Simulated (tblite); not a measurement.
**GFN2-xTB run of C2H8OSi2 (SMILES [SiH3]O[SiH]1CC1)**

Aim: the vertical singlet–triplet gap of C2H8OSi2 at GFN2-xTB, from 2 runs. 

The calculation is run with tblite 0.8.0.

18 further runs of the same task are left out: 18 set aside as unsound or not needed.

## Step 1: The system as given

C2H8OSi2: 13 atoms, total charge 0, spin state singlet. SMILES: `[SiH3]O[SiH]1CC1`. Geometry: relaxed at GFN2-xTB. This is one conformer, not always the lowest.

Bond lengths: Si1–O2 1.624 Å, O2–Si3 1.622 Å, Si3–C4 1.875 Å, Si3–C5 1.876 Å, C4–C5 1.555 Å, Si1–H6 1.462 Å, Si1–H7 1.459 Å, Si1–H8 1.462 Å, Si3–H9 1.444 Å, C4–H10 1.081 Å, C4–H11 1.082 Å, C5–H12 1.081 Å, C5–H13 1.082 Å. Some angles: Si1–O2–Si3 153.3°, O2–Si3–C4 120.7°, O2–Si3–C5 120.8°, C4–Si3–C5 49.0°, Si3–C4–C5 65.5°, Si3–C5–C4 65.5°, O2–Si1–H6 107.9°, O2–Si1–H7 103.2°, O2–Si1–H8 108.6°, O2–Si3–H9 105.7°.

## Step 2: Energy and forces at GFN2-xTB

molecule.xyz reads:

```xyz
13
start geometry
Si    -1.649270     1.081320     1.477580
O     -0.837610     1.066300     0.071130
Si     0.257310     0.464290    -0.962750
C      0.554550    -1.384230    -1.072810
C      1.678980    -0.592780    -0.347060
H     -0.704240     1.429830     2.536910
H     -2.665790     2.105740     1.265590
H     -2.222330    -0.244970     1.699920
H      0.309630     1.398200    -2.062670
H      0.846730    -1.843770    -2.006610
H      0.001070    -2.079140    -0.455060
H      2.635580    -0.588440    -0.850360
H      1.795400    -0.812360     0.706190
```

job.py reads:

```python
import json
import numpy as np
from tblite.interface import Calculator
from tblite.interface import symbols_to_numbers

symbols = list(map(str, np.loadtxt("molecule.xyz", skiprows=2, usecols=0, dtype=str, ndmin=1)))
numbers = np.array(symbols_to_numbers(symbols))
positions = np.loadtxt("molecule.xyz", skiprows=2, usecols=(1, 2, 3), ndmin=2) / 0.52917721

calc = Calculator("GFN2-xTB", numbers, positions, charge=0, uhf=0)
calc.set("verbosity", 0)
calc.set("accuracy", 0.1)
calc.add("spin-polarization", 1.0)
sp = calc.singlepoint()

print(f"total energy: {sp.get('energy') * 627.5095:.8f} kcal/mol")
eps = np.atleast_2d(sp.get("orbital-energies")) * 27.211386
occ = np.atleast_2d(sp.get("orbital-occupations"))
filled = occ.sum(axis=0) if eps.shape[0] == 1 else occ[0]
homo = np.nonzero(filled > 0.5)[0].max()
print(f"HOMO {eps[0, homo]:.4f} eV")
if homo + 1 < eps.shape[1]:
    print(f"LUMO {eps[0, homo + 1]:.4f} eV, gap {eps[0, homo + 1] - eps[0, homo]:.4f} eV")
mu = sp.get("dipole") * 2.541746
print(f"Dipole moment: {np.linalg.norm(mu):.4f} D, components " + " ".join(f"{c:.4f}" for c in mu))
q = sp.get("charges")
g = sp.get("gradient")
print("atom     charge      dE/dx        dE/dy        dE/dz   (Eh/bohr)")
for i, s in enumerate(symbols):
    print(f"{s:<2}{i + 1:<3} {q[i]:9.4f} {g[i, 0]:12.7f} {g[i, 1]:12.7f} {g[i, 2]:12.7f}")
print(f"gradient norm {np.linalg.norm(g):.6f} Eh/bohr")
out = {k: np.asarray(sp.get(k)).tolist() for k in ("energy", "gradient", "charges", "dipole", "orbital-energies", "orbital-occupations")}
out.update(symbols=symbols, positions=(positions * 0.529177210903).tolist())
json.dump(out, open("results.json", "w"))
```

Launch:

```
python job.py
```

Output:

```text
total energy: -9995.85903046 kcal/mol
HOMO -9.2743 eV
LUMO -5.1331 eV, gap 4.1411 eV
Dipole moment: 0.2733 D, components -0.1351 0.2262 0.0728
atom     charge      dE/dx        dE/dy        dE/dz   (Eh/bohr)
Si1      0.5163    0.0000542    0.0000818   -0.0001577
O 2     -0.4446   -0.0001030   -0.0000425    0.0002093
Si3      0.5020   -0.0000008   -0.0000224   -0.0000099
C 4     -0.1584   -0.0000429   -0.0000057    0.0000023
C 5     -0.1591    0.0000424    0.0000101    0.0000127
H 6     -0.0953   -0.0000363    0.0000028   -0.0000725
H 7     -0.0915    0.0000981   -0.0000715    0.0000329
H 8     -0.0959    0.0000147    0.0000127   -0.0000058
H 9     -0.0538    0.0000040   -0.0000061   -0.0000002
H 10     0.0151    0.0000110    0.0000221    0.0000017
H 11     0.0249    0.0000118   -0.0000024   -0.0000255
H 12     0.0154   -0.0000284    0.0000087    0.0000333
H 13     0.0249   -0.0000247    0.0000125   -0.0000206
gradient norm 0.000350 Eh/bohr
```

Run time: 0.31 s. Hardware: 1 thread of Intel Xeon at 2.50GHz (Skylake/Cascade Lake), shared host.

## Step 3: The triplet at the same level

Changes to job.py since step 2:

```diff
@@ -3,15 +3,28 @@
 from tblite.interface import Calculator
-from tblite.interface import symbols_to_numbers
 
-symbols = list(map(str, np.loadtxt("molecule.xyz", skiprows=2, usecols=0, dtype=str, ndmin=1)))
-numbers = np.array(symbols_to_numbers(symbols))
-positions = np.loadtxt("molecule.xyz", skiprows=2, usecols=(1, 2, 3), ndmin=2) / 0.52917721
+symbols = ["Si", "O", "Si", "C", "C", "H", "H", "H", "H", "H", "H", "H", "H"]
+numbers = np.array([14, 8, 14, 6, 6, 1, 1, 1, 1, 1, 1, 1, 1])
+positions = np.array([  # bohr
+    [-3.116669, 2.043399, 2.792222],
+    [-1.582853, 2.015015, 0.134416],
+    [0.486245, 0.877381, -1.819334],
+    [1.047948, -2.615816, -2.027317],
+    [3.172812, -1.120192, -0.655848],
+    [-1.330821, 2.701987, 4.794065],
+    [-5.037613, 3.979272, 2.391618],
+    [-4.199595, -0.462926, 3.212383],
+    [0.585116, 2.642215, -3.897881],
+    [1.600088, -3.484220, -3.791943],
+    [0.002022, -3.929005, -0.859939],
+    [4.980524, -1.111990, -1.606948],
+    [3.392814, -1.535138, 1.334506],
+])
 
-calc = Calculator("GFN2-xTB", numbers, positions, charge=0, uhf=0)
-calc.set("verbosity", 0)
-calc.set("accuracy", 0.1)
-calc.add("spin-polarization", 1.0)
-sp = calc.singlepoint()
+calculator = Calculator("GFN2-xTB", numbers, positions, charge=0, uhf=2)
+calculator.set("verbosity", 0)
+calculator.set("accuracy", 0.1)
+calculator.add("spin-polarization", 1.0)
+sp = calculator.singlepoint()
 
-print(f"total energy: {sp.get('energy') * 627.5095:.8f} kcal/mol")
+print(f"E(total): {sp.get('energy') * 2625.4996:.8f} kJ/mol")
 eps = np.atleast_2d(sp.get("orbital-energies")) * 27.211386
```

Launch:

```
python job.py
```

Output:

```text
E(total): -41421.81098636 kJ/mol
HOMO -5.3856 eV
LUMO -4.8020 eV, gap 0.5837 eV
Dipole moment: 3.7439 D, components 2.1807 -3.0376 0.1836
atom     charge      dE/dx        dE/dy        dE/dz   (Eh/bohr)
Si1      0.4846    0.0001743   -0.0055439    0.0085894
O 2     -0.4516    0.0005004    0.0070734   -0.0079452
Si3      0.4093    0.0478768   -0.0953627    0.0331912
C 4     -0.1074   -0.0448017    0.0384304   -0.0238366
C 5     -0.1072   -0.0085499    0.0613353   -0.0028280
H 6     -0.1080   -0.0011381    0.0013797   -0.0039896
H 7     -0.0998   -0.0013427    0.0005412   -0.0003041
H 8     -0.1120   -0.0004230    0.0031852   -0.0019402
H 9     -0.0328   -0.0017227    0.0052804   -0.0039687
H 10     0.0242    0.0017669   -0.0060409    0.0024468
H 11     0.0377    0.0019987   -0.0028553   -0.0016717
H 12     0.0253    0.0028698   -0.0056715    0.0031743
H 13     0.0378    0.0027911   -0.0017512   -0.0009176
gradient norm 0.144243 Eh/bohr
```

Run time: 0.37 s. Hardware: 1 thread of Intel Xeon at 2.50GHz (Skylake/Cascade Lake), shared host.

## Step 4: Summary of results

At GFN2-xTB:

```
                                        quantity         value
                           singlet: total energy  -15.92941 Eh
                          singlet: dipole moment        0.27 D
                            singlet: HOMO energy      -9.27 eV
                            singlet: LUMO energy      -5.13 eV
                          singlet: HOMO–LUMO gap       4.14 eV
               singlet: largest force on an atom    0.012 eV/Å
                           triplet: total energy  -15.77673 Eh
                          triplet: dipole moment        3.74 D
  triplet: HOMO energy (as the program lists it)      -5.39 eV
  triplet: LUMO energy (as the program lists it)      -4.80 eV
               triplet: largest force on an atom    5.746 eV/Å
vertical energy of the triplet above the singlet      4.155 eV
```

In words: At this shape the triplet lies 4.15 eV (401 kJ/mol) above the singlet. Mulliken charges (singlet) run from -0.44 on O2 to +0.52 on Si1. Mulliken charges (triplet) run from -0.45 on O2 to +0.48 on Si1.
